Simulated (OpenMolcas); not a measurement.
# One shape, several levels: BeH2 (beryllium dihydride)

We compute a comparison of 6 runs (UHF/6-31G*, B2PLYP/6-31G*, r2SCAN/6-31G*, MP2/6-31G*, ACPF/6-31G*, CISD/6-31G*) of BeH2 (beryllium dihydride). 

Program for the calculation: OpenMolcas 26.06.

## (1) The molecule

BeH2 has 3 atoms, charge 0, and is taken as a singlet. As SMILES, `[BeH2]`. The Be1–H3 distance was set to 2.559 Å, away from the relaxed value. At this shape a bond of the SMILES string is far longer than usual.

Bond lengths: Be1–H2 1.279 Å.

## (2) A single-point energy at UHF/6-31G(d) (spherical functions) (run 1)

File coord.xyz:

```xyz
3

Be     0.712449     0.941212     0.494456
H      1.422459     1.883692     0.987746
H     -0.711220    -0.941840    -0.493870
```

File job.input:

```
>>> EXPORT MOLCAS_PRINT=2

&GATEWAY
 BasLib
 $CurrDir
 Coord
 coord.xyz
 Basis
 6-31Gs
 Group
 NoSym

&SEWARD

&SCF
 UHF
 Thresholds
 1e-10 1e-07 1e-07 1e-05
 Scramble
 0.25
 PrOrbitals
 1 1
```

The basis set 6-31G* is read from a file made from the Basis Set Exchange's data (not shown).

Command:

```bash
$ export MOLCAS_MEM=1860
$ pymolcas job.input > job.log
```

The program printed:

```text
--- Start Module: gateway ---
[...]
--- Stop Module: gateway /rc=_RC_ALL_IS_WELL_ ---
--- Start Module: seward ---
[...]
      Basis functions           18
--- Stop Module: seward /rc=_RC_ALL_IS_WELL_ ---
--- Start Module: scf ---
[...]
       Convergence after  24 Iterations
[...]
::    Total SCF energy                                -15.6582855830
[...]
      Total spin, S                                     0.4628775658
[...]
      Total electronic charge=    6.000000
      Total            charge=   -0.000000
[...]
      Dipole Moment (debye):
      Origin of the operator (angstrom)=    0.6472    0.8553    0.4492
                   X=  3.6515E-01               Y=  4.8075E-01               Z=  2.5323E-01           Total=  6.5466E-01
      Quadrupole Moment (debye*angstrom):
[...]
--- Stop Module: scf /rc=_RC_ALL_IS_WELL_ ---
[...]
```

It took 2 s on 1 thread of Arm Neoverse V1, shared host; peak memory 0.37 GiB.

## (3) The energy at B2PLYP/6-31G(d) (spherical functions) (run 2)

coord.xyz is that of step 2.

File job.inp:

```
* BeH2 Kohn-Sham DFT
>>> EXPORT MOLCAS_PRINT=2

&GATEWAY
  BasLib=$CurrDir
  Coord=coord.xyz
  Basis=6-31Gs
  Group=NoSym

&SEWARD
  GridInput
  Grid=UltraFine
  End of Grid

&SCF
  KSDFT=B2PLYP_SCF
  Thresholds=1e-10 1e-07 1e-07 1e-05
  PrOrbitals=1 1

&MBPT2
  Frozen=0
```

The basis set 6-31G* is read from a file made from the Basis Set Exchange's data (not shown).

Command:

```bash
$ export MOLCAS_MEM=1860
$ pymolcas job.inp > job.log
```

The program printed:

```text
--- Start Module: gateway ---
[...]
--- Stop Module: gateway /rc=_RC_ALL_IS_WELL_ ---
[...]
      Basis functions           18
[...]
--- Start Module: scf ---
[...]
       Convergence after  11 Iterations
[...]
::    Total KS-DFT energy                             -15.7377416899
[...]
      Total spin, S                                     0.0000000000
[...]
      Total electronic charge=    6.000000
      Total            charge=   -0.000000
[...]
      Dipole Moment (debye):
      Origin of the operator (angstrom)=    0.6472    0.8553    0.4492
                   X=  1.2155E+00               Y=  1.6034E+00               Z=  8.4330E-01           Total=  2.1816E+00
      Quadrupole Moment (debye*angstrom):
[...]
--- Stop Module: scf /rc=_RC_ALL_IS_WELL_ ---
[...]
--- Start Module: mbpt2 ---
[...]
 ###    WARNING: MP2 implementation intended for RHF references only         ###
 ###############################################################################
MBPT2 WARNING: Reference function according to RunFile:KS-DFT
I'll assume you know what you're doing and continue
WARNING!
Default frozen orbitals as non valence orbitals is overwritten by user input.
Default values:   1
[...]
       Reference weight ( Cref**2 )         =        0.92836
::    Total MBPT2 energy                              -15.8029364816
[...]
      Total MBPT2 calculations                           0.04      0.03
--- Stop Module: mbpt2 /rc=_RC_ALL_IS_WELL_ ---
[...]
```

It took 3.6 s on 1 thread of Arm Neoverse V1, shared host; peak memory 0.37 GiB.

Runs 3 to 5 aren't shown in full; the table further down has their settings and results.

## (4) A single-point energy at CISD/6-31G(d) (spherical functions) (run 6)

coord.xyz is that of step 3.

File job.input:

```
* BeH2 CISD
>>> EXPORT MOLCAS_PRINT=2
&GATEWAY
BasLib=$CurrDir
Coord=coord.xyz
Basis=6-31Gs
Group=NoSym
&SEWARD
&SCF
Thresholds=1e-10 1e-07 1e-07 1e-05
PrOrbitals=1 1
&MOTRA
Frozen=0
&GUGA
Electrons=6
Spin=1
Inactive=3
Active=0
CIAll=1
&CPF
SDCI
```

The basis set 6-31G* is read from a file made from the Basis Set Exchange's data (not shown).

Command:

```bash
$ export MOLCAS_MEM=1860
$ pymolcas job.input > job.log
```

The program printed:

```text
--- Start Module: gateway ---
[...]
--- Stop Module: gateway /rc=_RC_ALL_IS_WELL_ ---
[...]
      Basis functions           18
[...]
       Convergence after   9 Iterations
[...]
::    Total SCF energy                                -15.6364085556
[...]
      Total spin, S                                     0.0000000000
[...]
      *** WARNING: Default frozen orbitals is overwritten by user input.
      *** Default values:   1
[...]
--- Start Module: guga ---
[...]
--- Stop Module: guga /rc=_RC_ALL_IS_WELL_ ---
--- Start Module: cpf ---
[...]
      Active orbitals                            0       0
[...]
      Spin quantum number                      0.0
[...]
     FINAL CI ENERGY           -15.70852754
     FINAL CORRELATION ENERGY   -0.07211898  REFERENCE ENERGY     -15.63640856
[...]
     REL. CI ENERGY            -15.70852754
[...]
      Total electronic charge=    6.000000
      Total            charge=    0.000000
[...]
      Dipole Moment (debye):
      Origin of the operator (angstrom)=    0.6472    0.8553    0.4492
                   X=  7.4164E-01               Y=  9.7794E-01               Z=  5.1450E-01           Total=  1.3308E+00
      Quadrupole Moment (debye*angstrom):
[...]
--- Stop Module: cpf /rc=_RC_ALL_IS_WELL_ ---
[...]
```

It took 1.8 s on 1 thread of Arm Neoverse V1, shared host; peak memory 0.37 GiB.

## (5) The series

```csv
run,level,scramble,frozen core orbitals,energy (Eh),dipole moment (D) of the reference,HOMO energy (eV),LUMO energy (eV),wall time
1,UHF/6-31G* (spherical functions),0.25,–,-15.658286,0.65,-8.56,1.81,2 s
2,B2PLYP/6-31G* (spherical functions),–,0,-15.755344,2.18,-7.27,-0.44,3.6 s
3,r2SCAN/6-31G* (spherical functions),–,–,-15.770234,2.04,-5.71,-2.23,4.2 s
4,MP2/6-31G* (spherical functions),–,0,-15.682022,2.48,-8.63,1.55,1.7 s
5,ACPF/6-31G* (spherical functions),–,0,-15.715673,2.48,-8.63,1.55,1.9 s
6,CISD/6-31G* (spherical functions),–,0,-15.708528,2.48,-8.63,1.55,1.8 s
```

## (6) Summary of results

| quantity | value |
| --- | --- |
| run 6: total energy | -15.70853 Eh |
| run 6: dipole moment (mean-field density) | 2.48 D |
| run 6: HOMO energy (Hartree–Fock orbitals) | -8.63 eV |
| run 6: LUMO energy (Hartree–Fock orbitals) | 1.55 eV |
| run 6: HOMO–LUMO gap (Hartree–Fock orbitals) | 10.18 eV |
| run 6: correlation energy | -72.1 mEh |

**Reading.** Below the UHF energy at the same shape and in the same basis (6-31G*): MP2 -23.7 mEh; ACPF -57.4 mEh; CISD -50.2 mEh. Over runs 1, 2, 3 the dipole moment (its size) runs from 0.65 D (UHF/6-31G*) to 2.18 D (B2PLYP/6-31G*). A double hybrid's value is that of its SCF part. Over runs 1, 2, 3 the HOMO–LUMO gap runs from 3.48 eV (r2SCAN/6-31G*) to 10.38 eV (UHF/6-31G*). For B2PLYP the log adds the whole second-order term; the table takes 0.27 of it, as the functional is defined. Totals of different functionals can't be ranked against each other. In runs 2, 3, 4, 5, 6 a closed-shell determinant meets a far-stretched bond, which it describes badly. Spin contamination of the reference: run 1 ⟨S²⟩ = 0.68. Where it is this large, the reference is a mixture of spin states, and values that rest on it are in doubt. All runs together took 15 s, the longest 4.2 s.
